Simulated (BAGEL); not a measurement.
**B3LYP/6-31G(d) (density fitting with qzvpp-jkfit, spherical functions) run of C3H3BF+ (SMILES Bc1c[c+]1F)**

Aim: the energy change on altering one bond length of C3H3BF+ at B3LYP/6-31G* (density fitting with qzvpp-jkfit, spherical functions), from 2 runs. 

The results are computed with BAGEL 1.2.2.

4 further runs of the same task are left out: 4 that didn't finish.

**1. Starting point**

C3H3BF+: 8 atoms, total charge +1, spin state singlet. SMILES: `Bc1c[c+]1F`. The shape is that of a GFN2-xTB optimisation.

Bond lengths: B1–C2 1.482 Å, C2–C3 1.419 Å, C2–C4 1.416 Å, C3–C4 1.346 Å, C4–F5 1.262 Å, B1–H6 1.166 Å, B1–H7 1.166 Å, C3–H8 1.071 Å. Some angles: B1–C2–C3 153.2°, B1–C2–C4 150.1°, C3–C2–C4 56.7°, C2–C3–C4 61.5°, C2–C4–C3 61.7°, C2–C4–F5 146.0°, C3–C4–F5 152.3°, C2–B1–H6 120.0°, C2–B1–H7 120.3°, C2–C3–H8 146.4°.

**2. The energy at B3LYP/6-31G(d) (density fitting with qzvpp-jkfit, spherical functions)**

input.json reads:

```json
{ "bagel" : [

{
  "title" : "molecule",
  "basis" : "6-31gs.json",
  "df_basis" : "qzvpp-jkfit",
  "angstrom" : true,
  "geometry" : [
    { "atom" : "B", "xyz" : [       0.004250,       1.482660,       0.413830 ] },
    { "atom" : "C", "xyz" : [      -0.011210,       0.044930,       0.054350 ] },
    { "atom" : "C", "xyz" : [      -0.185550,      -1.331940,       0.348170 ] },
    { "atom" : "C", "xyz" : [       0.155610,      -0.981870,      -0.906170 ] },
    { "atom" : "F", "xyz" : [       0.437240,      -1.256610,      -2.105050 ] },
    { "atom" : "H", "xyz" : [       0.989310,       1.979300,       0.791070 ] },
    { "atom" : "H", "xyz" : [      -0.963150,       2.124930,       0.309800 ] },
    { "atom" : "H", "xyz" : [      -0.426500,      -2.061420,       1.093990 ] }
  ]
},

{ "title" : "ks", "xc_func" : "b3lyp", "charge" : 1 },

{ "title" : "print", "file" : "orbitals.molden", "orbitals" : true }

]}
```

The basis set 6-31G* is read from a file made from the Basis Set Exchange's data (not shown).

Started as:

```
$ BAGEL_NUM_THREADS=1 BAGEL input.json > input.out
```

Output:

```text
* using 1 threads per process

  ===============================================================
  ===============================================================

  *** Geometry ***

  { "atom" : "B", "xyz" : [      0.008031,      2.801821,      0.782025 ] },
  { "atom" : "C", "xyz" : [     -0.021184,      0.084905,      0.102707 ] },
  { "atom" : "C", "xyz" : [     -0.350639,     -2.517002,      0.657946 ] },
  { "atom" : "C", "xyz" : [      0.294060,     -1.855465,     -1.712413 ] },
  { "atom" : "F", "xyz" : [      0.826264,     -2.374649,     -3.977968 ] },
  { "atom" : "H", "xyz" : [      1.869525,      3.740335,      1.494906 ] },
  { "atom" : "H", "xyz" : [     -1.820090,      4.015536,      0.585437 ] },
  { "atom" : "H", "xyz" : [     -0.805968,     -3.895519,      2.067341 ] },

  Number of auxiliary basis functions:      431

  Since a DF basis is specified, we compute 2- and 3-index integrals:
    o Being stored without compression. Storage requirement is 0.020 GB

  Number of basis functions:       76
  Number of electrons      :       35

    * METHOD: MOLECULE                             0.25

  *** Kohn-Sham DFT ***

    * Removing 14446 points whose weight is below 1.00e-10
    * Grid points: 104802

  === Nuclear Repulsion ===
   135.8441607919

       - DIIS with orbital gradients will be used.

  === KS iteration (b3lyp / 6-31gs.json) ===
      0       -206.18923919          0.15507462           0.71
      1       -164.00864902          0.17519691           0.40
      2       -154.66486315          0.23387743           0.39
      3       -225.26366368          0.12801098           0.35
      4       -232.10832740          0.10047492           0.39
      5       -240.11813484          0.03011863           0.35
      6       -239.35860261          0.05679667           0.33
      7       -240.29024354          0.01548402           0.32
      8       -240.37809046          0.00718319           0.33
      9       -240.39112461          0.00580695           0.33
     10       -240.40019786          0.00221757           0.34
     11       -240.40195244          0.00023867           0.33
     12       -240.40196671          0.00014388           0.34
     13       -240.40197284          0.00002581           0.35
     14       -240.40197304          0.00000782           0.34
     15       -240.40197306          0.00000433           0.35
     16       -240.40197307          0.00000094           0.35
     17       -240.40197307          0.00000081           0.35
     18       -240.40197307          0.00000021           0.35
     19       -240.40197307          0.00000008           0.33
     20       -240.40197307          0.00000002           0.32
     21       -240.40197307          0.00000001           0.33
    * SCF iteration converged.

    * Permanent dipole moment:
           (    0.253323,    -0.007188,    -1.008418) a.u.

    * METHOD: KS                                   8.81

    * METHOD: PRINT                                0.01

  ===============================================================
```

Run time: 9.6 s. Hardware: 1 thread of Intel Xeon Platinum 8488C (Sapphire Rapids), shared host; peak memory 0.37 GiB.

**3. The distorted shape, same level**

dft.json reads:

```json
{ "bagel": [

{
  "title": "molecule",
  "basis": "6-31gs.json",
  "df_basis": "qzvpp-jkfit",
  "angstrom": true,
  "geometry": [
    { "atom": "B", "xyz": [       0.487976,       1.161508,       0.465848 ] },
    { "atom": "C", "xyz": [       0.472516,      -0.276222,       0.106368 ] },
    { "atom": "C", "xyz": [       0.298176,      -1.653092,       0.400188 ] },
    { "atom": "C", "xyz": [       0.639336,      -1.303022,      -0.854152 ] },
    { "atom": "F", "xyz": [       0.920966,      -1.577762,      -2.053032 ] },
    { "atom": "H", "xyz": [       1.473036,       1.658148,       0.843088 ] },
    { "atom": "H", "xyz": [      -0.963150,       2.124930,       0.309800 ] },
    { "atom": "H", "xyz": [       0.057226,      -2.382572,       1.146008 ] }
  ]
},

{ "title": "ks", "xc_func": "b3lyp", "charge": 1 },

{ "title": "print", "file": "orbitals.molden", "orbitals": true }

]}
```

The basis set 6-31G* is read from a file made from the Basis Set Exchange's data (not shown).

Started as:

```
$ BAGEL_NUM_THREADS=1 BAGEL dft.json > dft.out
```

Output:

```text
* using 1 threads per process

  ===============================================================
  ===============================================================

  *** Geometry ***

  { "atom" : "B", "xyz" : [      0.922141,      2.194932,      0.880325 ] },
  { "atom" : "C", "xyz" : [      0.892926,     -0.521984,      0.201006 ] },
  { "atom" : "C", "xyz" : [      0.563471,     -3.123891,      0.756246 ] },
  { "atom" : "C", "xyz" : [      1.208170,     -2.462355,     -1.614113 ] },
  { "atom" : "F", "xyz" : [      1.740374,     -2.981538,     -3.879668 ] },
  { "atom" : "H", "xyz" : [      2.783635,      3.133446,      1.593205 ] },
  { "atom" : "H", "xyz" : [     -1.820090,      4.015536,      0.585437 ] },
  { "atom" : "H", "xyz" : [      0.108141,     -4.502409,      2.165641 ] },

  Number of auxiliary basis functions:      431

  Since a DF basis is specified, we compute 2- and 3-index integrals:
    o Being stored without compression. Storage requirement is 0.020 GB

  Number of basis functions:       76
  Number of electrons      :       35

    * METHOD: MOLECULE                             0.20

  *** Kohn-Sham DFT ***

    * Removing 13913 points whose weight is below 1.00e-10
    * Grid points: 105335

  === Nuclear Repulsion ===
   134.4865750909

       - DIIS with orbital gradients will be used.

  === KS iteration (b3lyp / 6-31gs.json) ===
      0       -206.60165511          0.15501283           0.66
      1       -166.79768584          0.15867248           0.40
      2       -155.48869557          0.23260153           0.35
      3       -224.46577890          0.12779159           0.35
      4       -232.05316268          0.09610602           0.43
      5       -234.11801053          0.08307204           0.33
      6       -240.01268801          0.02896070           0.40
      7       -239.20104118          0.05948926           0.36
      8       -240.30176484          0.01033325           0.42
      9       -240.32270334          0.00586339           0.42
     10       -240.33792394          0.00056261           0.34
     11       -240.33802514          0.00036872           0.34
     12       -240.33808214          0.00015638           0.37
     13       -240.33809002          0.00007385           0.33
     14       -240.33809166          0.00000977           0.33
     15       -240.33809168          0.00000547           0.33
     16       -240.33809169          0.00000136           0.36
     17       -240.33809169          0.00000048           0.33
     18       -240.33809169          0.00000013           0.40
     19       -240.33809169          0.00000006           0.49
     20       -240.33809169          0.00000005           0.41
     21       -240.33809169          0.00000001           0.38
    * SCF iteration converged.

    * Permanent dipole moment:
           (    0.239673,    -0.075029,    -1.026772) a.u.

    * METHOD: KS                                   9.20

    * METHOD: PRINT                                0.01

  ===============================================================
```

Wall time 10 s (1 thread of Intel Xeon Platinum 8488C (Sapphire Rapids), shared host); peak memory 0.37 GiB.

**4. Summary of results**

At B3LYP/6-31G* (density fitting with qzvpp-jkfit, spherical functions):

| quantity | value |
| --- | --- |
| first shape: total energy | -240.40197 Eh |
| first shape: HOMO energy | -15.25 eV |
| first shape: LUMO energy | -7.82 eV |
| first shape: HOMO–LUMO gap | 7.43 eV |
| distorted shape: total energy | -240.33809 Eh |
| distorted shape: HOMO energy | -13.75 eV |
| distorted shape: LUMO energy | -8.09 eV |
| distorted shape: HOMO–LUMO gap | 5.66 eV |
| energy change with the B1–H7 bond stretched from 1.166 to 1.749 Å | 1.738 eV |

**Reading.** With the B1–H7 bond stretched from 1.166 to 1.749 Å the energy rises by 1.74 eV (168 kJ/mol). The first shape isn't relaxed at this level, so the change isn't measured from a minimum.
